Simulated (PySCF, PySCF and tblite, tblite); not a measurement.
**C8H10: a path driven as ring inversion, and NMR exchange**

Aim: the barrier and rate of ring inversion in C8H10 (`C1=C\C=C/CC\C=C/1`), and what it does to NMR lines.

Programs: PySCF 2.14.0 with density-fitted response routines of our own, and tblite 0.8.0. All values are computed, except where a source is named. Atoms count from 0 throughout.

## 1. The molecule as given

18 atoms, charge 0, multiplicity 1; geometry from: force field or distance geometry start.

Bonds of the start (Å): C0–C1 1.35, C0–C7 1.45, C0–H8 1.09, C1–C2 1.43, C1–H9 1.08, C2–C3 1.35, C2–H10 1.08, C3–C4 1.50, C3–H11 1.09, C4–C5 1.52, C4–H12 1.10, C4–H13 1.11, C5–C6 1.51, C5–H14 1.09, C5–H15 1.11, C6–C7 1.35, C6–H16 1.09, C7–H17 1.10.

## 2. GFN2-xTB relaxation, start minimum

Job settings and geometry (Å):

```
{"job": {"xc": "GFN2-xTB", "basis": "xTB", "kind": "relax"}, "charge": 0, "multiplicity": 1}
C      1.615500    -0.923100    -0.124300
C      1.866500     0.398600    -0.074500
C      1.067900     1.418500     0.539700
C     -0.225100     1.650200     0.210000
C     -0.988100     0.847200    -0.796500
C     -1.670000    -0.375800    -0.196200
C     -0.814300    -1.454000     0.416700
C      0.517200    -1.657600     0.462700
H      2.363000    -1.558100    -0.592800
H      2.803800     0.749200    -0.486100
H      1.550300     2.063600     1.258300
H     -0.766000     2.437400     0.725600
H     -1.759800     1.505500    -1.224900
H     -0.346600     0.556800    -1.650800
H     -2.284100    -0.837300    -0.968500
H     -2.368300    -0.032000     0.592600
H     -1.417100    -2.208800     0.931200
H      0.846400    -2.573900     0.966100
```

Command:

```bash
$ OMP_NUM_THREADS=1 python ens_run.py task.json out
```

This one command runs the whole study; its stages follow in the order run.

Output:

```text
step      E/eV     max force
  0    -602.61465    2.044
  1    -602.65008    1.571
  2    -602.67786    0.272
  3    -602.68261    0.249
  4    -602.69331    0.267
  5    -602.69612    0.177
  6    -602.69891    0.158
  7    -602.70177    0.145
  8    -602.70417    0.126
  9    -602.70627    0.125
 10    -602.70813    0.117
 11    -602.71052    0.131
 12    -602.71385    0.147
 13    -602.71723    0.124
 14    -602.71918    0.078
 15    -602.72026    0.085
 16    -602.72115    0.077
 17    -602.72197    0.065
 18    -602.72258    0.058
 19    -602.72298    0.043
 20    -602.72333    0.046
 21    -602.72371    0.044
 22    -602.72407    0.046
 23    -602.72437    0.036
 24    -602.72462    0.034
 25    -602.72487    0.033
 26    -602.72514    0.034
 27    -602.72539    0.035
 28    -602.72563    0.035
 29    -602.72587    0.041
 30    -602.72613    0.034
 31    -602.72634    0.027
 32    -602.72647    0.021
 33    -602.72655    0.026
 34    -602.72663    0.027
 35    -602.72671    0.024
 36    -602.72678    0.020
 37    -602.72685    0.019
 38    -602.72692    0.020
 39    -602.72700    0.019
 40    -602.72708    0.020
 41    -602.72715    0.017
 42    -602.72720    0.018
 43    -602.72726    0.015
 44    -602.72731    0.014
 45    -602.72736    0.015
 46    -602.72740    0.017
 47    -602.72745    0.017
 48    -602.72752    0.019
 49    -602.72760    0.020
 50    -602.72768    0.019
 51    -602.72774    0.020
 52    -602.72781    0.021
 53    -602.72788    0.020
 54    -602.72794    0.017
 55    -602.72800    0.018
 56    -602.72805    0.019
 57    -602.72812    0.022
 58    -602.72820    0.021
 59    -602.72828    0.019
 60    -602.72835    0.021
 61    -602.72842    0.017
 62    -602.72848    0.015
 63    -602.72853    0.017
 64    -602.72856    0.015
 65    -602.72860    0.014
 66    -602.72863    0.012
 67    -602.72864    0.008
 68    -602.72865    0.006
 69    -602.72866    0.006
 70    -602.72867    0.009
 71    -602.72868    0.010
 72    -602.72869    0.008
 73    -602.72870    0.008
 74    -602.72871    0.008
 75    -602.72871    0.006
 76    -602.72872    0.005
 77    -602.72872    0.005
 78    -602.72873    0.004
 79    -602.72873    0.004
 80    -602.72873    0.003
```

The energy fell by 0.114 eV, and the atoms moved 0.11 Å (root mean square).

## 3. Relaxed scan, ring torsion 3 driven

Job settings and geometry (Å):

```
{"job": {"xc": "GFN2-xTB", "basis": "xTB", "coordinate": [["t", [2, 3, 4, 5], 1.0]], "kind": "drive"}, "charge": 0, "multiplicity": 1}
C      1.599679    -0.878877    -0.163627
C      1.890662     0.419549    -0.037613
C      1.043408     1.451206     0.533956
C     -0.231384     1.631050     0.207425
C     -0.958293     0.800512    -0.798800
C     -1.703176    -0.353113    -0.126490
C     -0.836432    -1.440067     0.423370
C      0.478198    -1.643797     0.366338
H      2.365475    -1.516502    -0.595253
H      2.868734     0.758454    -0.361232
H      1.530139     2.132198     1.221834
H     -0.801223     2.424638     0.672142
H     -1.683339     1.424387    -1.327472
H     -0.255623     0.389186    -1.525106
H     -2.389157    -0.817274    -0.846319
H     -2.322656     0.043196     0.684393
H     -1.424245    -2.227095     0.885251
H      0.820472    -2.591333     0.775547
```

Output:

```text
point  coordinate     E/eV
  0     81.600     -602.68886
  1     67.500     -602.66867
  2     53.900     -602.67447
  3     40.300     -602.67492
  4     26.700     -602.68948
  5     13.300     -602.71212
  6     -0.100     -602.72690
  7    -13.300     -602.72390
  8    -26.500     -602.69601
  9    -39.700     -602.64387
 10    -53.000     -602.57255
 11    -66.800     -602.50308
 12    -81.400     -602.68557
 13    -94.100     -602.72631
```

The highest point is number 11, 4.3 kcal/mol above the first.

## 4. Nudged elastic band, leg 1

The job, as its differences from that of step 3:

```diff
@@ -1,2 +1,2 @@
-{"job": {"xc": "GFN2-xTB", "basis": "xTB", "coordinate": [["t", [2, 3, 4, 5], 1.0]], "kind": "drive"}, "charge": 0, "multiplicity": 1}
+{"job": {"xc": "GFN2-xTB", "basis": "xTB", "kind": "neb"}, "charge": 0, "multiplicity": 1}
 C      1.599679    -0.878877    -0.163627
```

Output:

```text
image   E - E0 / eV
  0       0.0000
  1       0.0294
  2       0.0545
  3       0.0518
  4       0.0534
  5       0.0278
  6       0.0000
```

The highest point is number 2, 1.3 kcal/mol above the first.

## 5. Saddle search, leg 1

Job settings and geometry (Å):

```
{"job": {"xc": "GFN2-xTB", "basis": "xTB", "kind": "saddle"}, "charge": 0, "multiplicity": 1}
C      1.627512    -0.908731     0.090827
C      1.851360     0.414574     0.224438
C      0.995191     1.561946     0.386638
C     -0.243433     1.756785    -0.070804
C     -1.054351     0.756790    -0.808886
C     -1.631345    -0.308103     0.163755
C     -0.851943    -1.575905     0.164121
C      0.471358    -1.773993     0.116410
H      2.538248    -1.493084    -0.007401
H      2.902266     0.688168     0.259523
H      1.476139     2.389899     0.896569
H     -0.733996     2.695033     0.153031
H     -1.881555     1.259104    -1.312393
H     -0.447555     0.249313    -1.559841
H     -2.660823    -0.539133    -0.119214
H     -1.659316     0.114901     1.170189
H     -1.465639    -2.469309     0.161515
H      0.767882    -2.818253     0.091522
```

Output:

```text
step      E/eV     max force
  0    -602.67423   0.0258
  1    -602.67475   0.0766
  2    -602.67529   0.0188
  3    -602.67501   0.0355
  4    -602.67499   0.0137
  5    -602.67501   0.0045
lowest wavenumbers (cm-1): -52.6 177.4 250.1 267.2 320.5 427.1
```

Point group C1; 1 imaginary mode, 53i cm⁻¹, carried by C5, H15, H14. It was not shown to link both ends.

## 6. Saddle search, leg 1

Job settings and geometry (Å):

```
{"job": {"xc": "GFN2-xTB", "basis": "xTB", "kind": "saddle"}, "charge": 0, "multiplicity": 1}
C      1.605292    -0.922594     0.137956
C      1.809477     0.401123     0.323357
C      0.967127     1.569415     0.375165
C     -0.237606     1.776657    -0.167097
C     -1.077269     0.739569    -0.815601
C     -1.570061    -0.294712     0.244197
C     -0.858392    -1.590171     0.102499
C      0.463003    -1.795917     0.027073
H      2.526944    -1.497300     0.108658
H      2.854404     0.665884     0.469327
H      1.437905     2.420458     0.858300
H     -0.695152     2.748362    -0.034796
H     -1.939616     1.199823    -1.298434
H     -0.503400     0.203618    -1.573982
H     -2.644651    -0.455352     0.127096
H     -1.404246     0.124111     1.238218
H     -1.491835    -2.462072    -0.004649
H      0.758076    -2.830903    -0.117288
```

Output:

```text
step      E/eV     max force
  0    -602.66867   0.1571
  1    -602.67552   0.0560
  2    -602.67450   0.0901
  3    -602.67454   0.0892
  4    -602.67501   0.0114
  5    -602.67497   0.0308
  6    -602.67501   0.0014
lowest wavenumbers (cm-1): -53.2 177.7 250.1 267.3 320.4 426.8
```

Point group C1; 1 imaginary mode, 53i cm⁻¹, carried by C5, H15, H14. It was not shown to link both ends.

## 7. Nudged elastic band, leg 2

Job settings and geometry (Å):

```
{"job": {"xc": "GFN2-xTB", "basis": "xTB", "kind": "neb"}, "charge": 0, "multiplicity": 1}
C      1.527311    -0.973157     0.680734
C      1.622375     0.357179     0.768574
C      1.053292     1.395670    -0.080799
C     -0.150246     1.600310    -0.612533
C     -1.443396     0.864059    -0.469449
C     -1.376234    -0.419615     0.358304
C     -0.631523    -1.490307    -0.369535
C      0.665639    -1.728283    -0.211697
H      2.173699    -1.574922     1.310354
H      2.341001     0.754615     1.479211
H      1.790728     2.167697    -0.287046
H     -0.264923     2.500989    -1.207306
H     -2.163538     1.556865    -0.016308
H     -1.823499     0.628282    -1.468548
H     -2.394949    -0.759916     0.560329
H     -0.886247    -0.199921     1.308087
H     -1.212886    -2.097321    -1.050766
H      1.131204    -2.564542    -0.719564
```

Output:

```text
image   E - E0 / eV
  0       0.0000
  1       0.0311
  2       0.1387
  3       0.2346
  4       0.1443
  5       0.0303
  6      -0.0000
```

The highest point is number 3, 5.4 kcal/mol above the first.

## 8. Saddle search, leg 2

Job settings and geometry (Å):

```
{"job": {"xc": "GFN2-xTB", "basis": "xTB", "kind": "saddle"}, "charge": 0, "multiplicity": 1}
C      1.384051    -0.775361     0.903728
C      1.556659     0.538848     0.805651
C      1.138735     1.269823    -0.394022
C     -0.114419     1.379479    -0.812690
C     -1.317907     0.955721    -0.017644
C     -1.511869    -0.571984     0.163113
C     -0.507250    -1.433039    -0.547106
C      0.757122    -1.555991    -0.168567
H      1.770998    -1.330335     1.749525
H      2.091287     1.094022     1.566676
H      1.945204     1.700540    -0.976801
H     -0.315614     1.876829    -1.751801
H     -1.235231     1.409731     0.973479
H     -2.206710     1.370998    -0.493979
H     -2.510834    -0.843770    -0.180044
H     -1.457452    -0.804397     1.229769
H     -0.877373    -2.025488    -1.372685
H      1.410602    -2.255625    -0.676603
```

Output:

```text
step      E/eV     max force
  0    -602.49414   0.0318
  1    -602.49587   0.0401
  2    -602.49597   0.0024
lowest wavenumbers (cm-1): -152.5 165.1 212.6 260.7 291.0 387.6
```

Point group Cs; 1 imaginary mode, 152i cm⁻¹, carried by C5, C4, H15, H12. Steps downhill from it reached both ends.

## 9. Shieldings, start: PBE0/pcSseg-1 in benzene

Job settings and geometry (Å):

```
{"job": {"kind": "nmr", "xc": "PBE0", "basis": "pcSseg-1", "solvent": "benzene", "pop": false}, "charge": 0, "multiplicity": 1}
C      1.599679    -0.878877    -0.163627
C      1.890662     0.419549    -0.037613
C      1.043408     1.451206     0.533956
C     -0.231384     1.631050     0.207425
C     -0.958293     0.800512    -0.798800
C     -1.703176    -0.353113    -0.126490
C     -0.836432    -1.440067     0.423370
C      0.478198    -1.643797     0.366338
H      2.365475    -1.516502    -0.595253
H      2.868734     0.758454    -0.361232
H      1.530139     2.132198     1.221834
H     -0.801223     2.424638     0.672142
H     -1.683339     1.424387    -1.327472
H     -0.255623     0.389186    -1.525106
H     -2.389157    -0.817274    -0.846319
H     -2.322656     0.043196     0.684393
H     -1.424245    -2.227095     0.885251
H      0.820472    -2.591333     0.775547
```

Output:

```text
coarse grid: 14888 points
cycle   1  E = -310.2978564831  dE =  1.179e+00  |g| = 3.927e-01  |ddm| = 3.949e+00
cycle   2  E = -310.2992589739  dE = -1.402e-03  |g| = 4.036e-01  |ddm| = 7.921e-01
cycle   3  E = -310.3424364488  dE = -4.318e-02  |g| = 3.568e-02  |ddm| = 4.185e-01
cycle   4  E = -310.3426830763  dE = -2.466e-04  |g| = 1.309e-02  |ddm| = 5.248e-02
cycle   5  E = -310.3427115826  dE = -2.851e-05  |g| = 7.420e-03  |ddm| = 1.589e-02
cycle   6  E = -310.3427250364  dE = -1.345e-05  |g| = 8.999e-04  |ddm| = 6.254e-03
cycle   7  E = -310.3427252126  dE = -1.762e-07  |g| = 3.072e-04  |ddm| = 8.815e-04
final grid: 143384 points
cycle   8  E = -310.3932277102  dE = -5.903e-05  |g| = 8.100e-03  |ddm| = 3.997e-02
cycle   9  E = -310.3932257582  dE =  1.952e-06  |g| = 8.679e-03  |ddm| = 1.553e-02
cycle  10  E = -310.3932455319  dE = -1.977e-05  |g| = 7.684e-04  |ddm| = 8.428e-03
cycle  11  E = -310.3932456361  dE = -1.042e-07  |g| = 3.908e-04  |ddm| = 1.022e-03
cycle  12  E = -310.3932456744  dE = -3.833e-08  |g| = 7.757e-05  |ddm| = 3.746e-04
cycle  13  E = -310.3932456758  dE = -1.348e-09  |g| = 2.553e-05  |ddm| = 8.696e-05
cycle  14  E = -310.3932456759  dE = -1.585e-10  |g| = 4.115e-06  |ddm| = 2.336e-05
converged SCF energy = -310.3932456759

GIAO shielding tensors (ppm)
atom      isotropic    diamagn.    paramagn.     s11        s22        s33       span
  0 C       52.927     254.721    -201.794    -48.217     58.057    148.941    197.159
  1 C       52.779     255.738    -202.959    -48.536     56.129    150.744    199.280
  2 C       49.562     254.845    -205.283    -65.032     64.290    149.429    214.461
  3 C       37.279     257.024    -219.745    -85.613     39.564    157.887    243.500
  4 C      157.408     248.836     -91.428    140.618    162.319    169.285     28.667
  5 C      151.591     248.248     -96.657    130.143    154.241    170.390     40.247
  6 C       44.713     255.069    -210.356    -62.358     38.459    158.039    220.397
  7 C       55.330     253.882    -198.553    -48.902     65.583    149.308    198.210
  8 H       25.632      29.659      -4.027     23.215     25.755     27.927      4.712
  9 H       25.607      29.739      -4.132     23.296     25.930     27.595      4.299
 10 H       25.196      30.161      -4.965     23.313     24.682     27.591      4.278
 11 H       25.173      31.539      -6.367     22.356     25.665     27.498      5.142
 12 H       29.429      30.121      -0.692     25.171     27.612     35.504     10.333
 13 H       28.562      31.895      -3.332     25.538     28.653     31.496      5.958
 14 H       29.185      29.383      -0.198     24.475     27.706     35.374     10.899
 15 H       29.202      30.405      -1.203     25.587     28.147     33.873      8.286
 16 H       25.475      29.716      -4.241     22.473     25.629     28.323      5.849
 17 H       25.532      29.304      -3.772     22.426     25.959     28.211      5.785
```

Run time: 25 s. Hardware: 1 thread of Intel Xeon Platinum 8488C, shared host; peak memory 0.95 GiB.

Key values: HOMO -6.31 eV, LUMO -0.83 eV; dipole 0.67 D.

(Continued in part 2 of 3.)
